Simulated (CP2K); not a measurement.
**CH4AlFS (SMILES F[CH2][AlH][SH]): GFN1-xTB**

What is the vertical ionisation energy of CH4AlFS at GFN1-xTB? 

The calculation is run with CP2K 2026.2.

## Step 1: The molecule

CH4AlFS: 8 atoms, total charge 0, spin state singlet. As SMILES, `F[CH2][AlH][SH]`. The shape comes from a force field and isn't a relaxed structure. This is one conformer, not always the lowest.

Bond lengths: F1–C2 1.321 Å, C2–Al3 1.984 Å, Al3–S4 2.187 Å, C2–H5 1.091 Å, C2–H6 1.122 Å, Al3–H7 1.642 Å, S4–H8 1.425 Å. Angles: F1–C2–Al3 107.3°, C2–Al3–S4 121.8°, F1–C2–H5 110.7°, F1–C2–H6 109.3°, Al3–C2–H5 109.6°, Al3–C2–H6 110.8°, C2–Al3–H7 118.7°, S4–Al3–H7 119.4°, Al3–S4–H8 91.5°, H5–C2–H6 109.1°.

## Step 2: Energy and gradient at GFN1-xTB

Contents of molecule.xyz:

```xyz
8

F     -0.850700     1.616400    -0.466000
C      0.191700     1.240900     0.253500
Al     0.463000    -0.698300    -0.068200
S     -1.054600    -2.179800     0.467400
H      0.010300     1.414100     1.315600
H      1.092900     1.827800    -0.066000
H      1.902400    -1.203700    -0.674800
H     -1.663000    -2.074400    -0.817200
```

Contents of calc.inp:

```
&GLOBAL
 PROJECT_NAME calc
 RUN_TYPE ENERGY_FORCE
 PRINT_LEVEL MEDIUM
&END GLOBAL

&FORCE_EVAL
 METHOD QUICKSTEP
 &DFT
  &QS
   METHOD XTB
   EPS_DEFAULT 1.0E-10
   &XTB
    GFN_TYPE TBLITE
    &TBLITE
     METHOD GFN1
    &END TBLITE
    CHECK_ATOMIC_CHARGES F
   &END XTB
  &END QS
  &POISSON
   PERIODIC NONE
   POISSON_SOLVER ANALYTIC
  &END POISSON
  # SCF settings
  &SCF
   SCF_GUESS ATOMIC
   EPS_SCF 1.0E-07
   MAX_SCF 150
   ADDED_MOS 2
   &DIAGONALIZATION
    ALGORITHM STANDARD
   &END DIAGONALIZATION
   &MIXING
    METHOD DIRECT_P_MIXING
    ALPHA 0.4
   &END MIXING
   &SMEAR ON
    METHOD FERMI_DIRAC
    ELECTRONIC_TEMPERATURE [K] 300
   &END SMEAR
  &END SCF
  &PRINT
   &MOMENTS
    PERIODIC F
    REFERENCE COM
    MAX_MOMENT 1
   &END MOMENTS
   &MO ON
    ENERGIES T
    OCCUPATION_NUMBERS T
    NDIGITS 6
    &EACH
     QS_SCF 0
    &END EACH
    ADD_LAST NUMERIC
   &END MO
   &HIRSHFELD OFF
   &END HIRSHFELD
  &END PRINT
 &END DFT
 &SUBSYS
  &CELL
   ABC 11.6 12 10.1
   PERIODIC NONE
  &END CELL
  &TOPOLOGY
   COORD_FILE_NAME molecule.xyz
   COORD_FILE_FORMAT XYZ
   &CENTER_COORDINATES
   &END CENTER_COORDINATES
  &END TOPOLOGY
 &END SUBSYS
 # extra output
 &PRINT
  &FORCES ON
  &END FORCES
 &END PRINT
&END FORCE_EVAL
```

Command:

```console
$ OMP_NUM_THREADS=1 cp2k.psmp calc.inp > calc.out
```

The log of the run:

```text
CP2K| version string:                                       CP2K version 2026.2
[...]
 GLOBAL| Method name                                                        CP2K
[...]
 GLOBAL| Run type                                                   ENERGY_FORCE
[...]
                             - Atoms:                                          8
[...]
                             - Spherical basis functions:                     34
[...]
 Number of electrons:                                                         24
[...]
  *** SCF run converged in    13 steps ***
[...]
  Fermi energy:                                                -0.26997098051326
[...]
 TB_DIPOLE| Moment [Debye]          0.44903349      -0.39384434       0.23587705
 TB_DIPOLE| Derivative [a.u.]       0.00000000       0.00000000       0.00000000
[...]
 ENERGY| Total FORCE_EVAL ( QS ) energy [hartree]            -14.410917387488754
 FORCES| Atomic forces [hartree/bohr]
 FORCES|   Atom     x               y               z               |f|
 FORCES|      1 -4.13022998E-02  1.87455731E-02 -2.45513935E-02   5.15756473E-02
 FORCES|      2  5.38368439E-02 -2.09789223E-02  1.57016438E-02   5.98753919E-02
 FORCES|      3  6.02785168E-03 -1.32322896E-02 -1.95853092E-03   1.46718890E-02
 FORCES|      4 -1.05809842E-02  7.00883505E-03 -3.13604433E-02   3.38313228E-02
 FORCES|      5 -3.24798296E-03  8.97276938E-03  5.50359431E-03   1.10158764E-02
 FORCES|      6 -1.13460552E-02 -1.94644290E-05  4.90894850E-03   1.23624885E-02
 FORCES|      7 -7.71831676E-03  1.60463825E-03  2.47876246E-03   8.26386961E-03
 FORCES|      8  1.43309433E-02 -2.10113946E-03  2.92774186E-02   3.26643225E-02
 FORCES| Sum     5.55111512E-17  9.97465999E-18  8.32667268E-17
 FORCES| Total atomic force                                       1.00570023E-16
[...]
```

Run time: 0.99 s. Hardware: 1 thread of Intel Xeon Platinum 8488C (Sapphire Rapids), shared host; peak memory 0.19 GiB.

## Step 3: The doublet cation at the same level

molecule.xyz is that of step 2.

Contents of molecule.inp:

```
&GLOBAL
   PROJECT molecule
   RUN_TYPE ENERGY_FORCE
   PRINT_LEVEL MEDIUM
&END GLOBAL

&FORCE_EVAL
   METHOD QUICKSTEP
   &DFT
      CHARGE 1
      MULTIPLICITY 2
      UKS T
      # Quickstep
      &QS
         METHOD XTB
         EPS_DEFAULT 1.0E-10
         &XTB
            GFN_TYPE TBLITE
            &TBLITE
               METHOD GFN1
            &END TBLITE
            CHECK_ATOMIC_CHARGES F
         &END XTB
      &END QS
      # cluster boundary conditions
      &POISSON
         PERIODIC NONE
         POISSON_SOLVER ANALYTIC
      &END POISSON
      # SCF settings
      &SCF
         SCF_GUESS ATOMIC
         EPS_SCF 1.0E-07
         MAX_SCF 150
         ADDED_MOS 2
         &DIAGONALIZATION
            ALGORITHM STANDARD
         &END DIAGONALIZATION
         &MIXING
            METHOD DIRECT_P_MIXING
            ALPHA 0.4
         &END MIXING
         &SMEAR ON
            METHOD FERMI_DIRAC
            ELECTRONIC_TEMPERATURE [K] 300
         &END SMEAR
      &END SCF
      # extra output
      &PRINT
         &MOMENTS
            PERIODIC F
            REFERENCE COM
            MAX_MOMENT 1
         &END MOMENTS
         &MO ON
            ENERGIES T
            OCCUPATION_NUMBERS T
            NDIGITS 6
            &EACH
               QS_SCF 0
            &END EACH
            ADD_LAST NUMERIC
         &END MO
         &HIRSHFELD OFF
         &END HIRSHFELD
      &END PRINT
   &END DFT
   &SUBSYS
      # vacuum box
      &CELL
         ABC 11.6 12 10.1
         PERIODIC NONE
      &END CELL
      &TOPOLOGY
         COORD_FILE_NAME molecule.xyz
         COORD_FILE_FORMAT XYZ
         &CENTER_COORDINATES
         &END CENTER_COORDINATES
      &END TOPOLOGY
   &END SUBSYS
   &PRINT
      &FORCES ON
      &END FORCES
   &END PRINT
&END FORCE_EVAL
```

Command:

```console
$ OMP_NUM_THREADS=1 cp2k.psmp -i molecule.inp > molecule.out 2>&1
```

The log of the run:

```text
CP2K| version string:                                       CP2K version 2026.2
[...]
 GLOBAL| Method name                                                        CP2K
[...]
 GLOBAL| Run type                                                   ENERGY_FORCE
[...]
                             - Atoms:                                          8
[...]
                             - Spherical basis functions:                     34
[...]
 Number of electrons:                                                         12
[...]
  *** SCF run converged in    19 steps ***
[...]
  Fermi energy:                                                -0.63256011034754
[...]
 TB_DIPOLE| Moment [Debye]          2.82226279       0.19579289      -0.31105410
 TB_DIPOLE| Derivative [a.u.]       0.00000000       0.00000000       0.00000000
[...]
 ENERGY| Total FORCE_EVAL ( QS ) energy [hartree]            -13.895756203549251
 FORCES| Atomic forces [hartree/bohr]
 FORCES|   Atom     x               y               z               |f|
 FORCES|      1 -1.13965980E-02 -1.78165449E-03 -7.49255570E-03   1.37548221E-02
 FORCES|      2  2.52118018E-02  2.30089953E-02  4.52238833E-03   3.44311024E-02
 FORCES|      3  4.34003644E-03 -2.96265321E-02 -3.36131138E-03   3.01308104E-02
 FORCES|      4 -5.66006803E-03  1.47713203E-02 -3.36658675E-02   3.71970282E-02
 FORCES|      5 -4.31199558E-03 -2.48079665E-03  5.90879429E-03   7.72408622E-03
 FORCES|      6 -8.49999886E-03 -8.17255029E-03 -1.66679486E-04   1.17927241E-02
 FORCES|      7 -1.19358833E-02  8.11487919E-03  4.93330901E-03   1.52530034E-02
 FORCES|      8  1.22527056E-02 -3.83366134E-03  2.93219224E-02   3.20093875E-02
 FORCES| Sum    -1.11022302E-16 -7.84962373E-17 -5.89805982E-17
 FORCES| Total atomic force                                       1.48210397E-16
[...]
```

Run time: 1.1 s. Hardware: 1 thread of Intel Xeon Platinum 8488C (Sapphire Rapids), shared host; peak memory 0.19 GiB.

## Step 4: Results

Level: GFN1-xTB.

| quantity | value |
| --- | --- |
| singlet CH4AlFS: total energy | -14.41092 Eh |
| singlet CH4AlFS: dipole moment (from atomic charges alone) | 0.64 D |
| singlet CH4AlFS: HOMO energy | -11.01 eV |
| singlet CH4AlFS: LUMO energy | -6.45 eV |
| singlet CH4AlFS: HOMO–LUMO gap | 4.56 eV |
| singlet CH4AlFS: largest force on an atom | 3.079 eV/Å |
| doublet cation: total energy | -13.89576 Eh |
| doublet cation: HOMO energy (highest over α and β) | -17.39 eV |
| doublet cation: LUMO energy (lowest over α and β) | -17.03 eV |
| doublet cation: largest force on an atom | 1.913 eV/Å |
| vertical ionisation energy (to the doublet cation) | 14.018 eV |

What this shows: The vertical ionisation energy comes to 14.02 eV (1353 kJ/mol). The largest force (singlet CH4AlFS) is 3.08 eV/Å: the shape isn't a stationary point for this species at this level. No empirical shift is applied, and without it xTB methods put this difference several eV too high.
